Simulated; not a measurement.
Predict the output of the script below (the DFT code, driven from Python).

The script, `ch4ossi.py`:
```python
"""X-H bond energies of CH4OSSi without relaxation."""

import dft
from ase import Atoms


def energy(molecule, charge=0, unpaired=0):
    calc = (
        molecule.calculation()
        .basis(gaussian="def2-SVPD")
        .functional("PBE0", dispersion="d3bj")
    )
    if charge:
        calc = calc.charge(charge)
    if unpaired:
        calc = calc.spin("collinear", total=unpaired)
    return calc.run(threads=1).report["free_energy_ev"]

def without(molecule, index):
    rest = dft.Crystal.molecule()
    for i, site in enumerate(molecule.cartesian_sites):
        if i != index:
            rest = rest.atom(site.symbol, site.position_ang)
    return rest


def main() -> None:
    atoms = Atoms(["C", "O", "Si", "S", "H", "H", "H", "H"], positions=[
        [-0.3486, 1.0146, -0.2046],
        [-0.1009, 0.3029, 1.0006],
        [0.3491, -1.0938, 0.2327],
        [-0.9049, -0.3903, -1.1687],
        [0.4838, 1.5741, -0.6402],
        [-1.1756, 1.8244, -0.0319],
        [1.8136, -0.9998, -0.2089],
        [-0.0244, -2.2892, 0.9654],
    ])
    mol = dft.Crystal.molecule_from_ase(atoms)

    whole = energy(mol, 0)
    hydrogen = energy(dft.Crystal.molecule().atom("H", (0, 0, 0)), 0, 1)
    print(f"E(molecule) = {whole:.5f} eV, E(H) = {hydrogen:.5f} eV")
    for index in [5, 7]:
        radical = energy(without(mol, index), 0, 1)
        print(f"H{index}: homolysis {96.485332 * (radical + hydrogen - whole):.1f} kJ/mol")


if __name__ == "__main__":
    main()
```

```console
$ python ch4ossi.py
E(molecule) = -21843.93067 eV, E(H) = -13.61361 eV
H5: homolysis 420.1 kJ/mol
H7: homolysis 379.8 kJ/mol
```

Total energies depend on the basis set; only differences at equal settings carry meaning. The geometry is a force-field or estimated start, not a minimum of this method, and the basis set is short of its limit. All parts are taken at fixed geometry, without zero-point energy. Finished in 18 s on 1 thread of Arm Neoverse V1, on a shared host, peak memory 0.39 GiB.
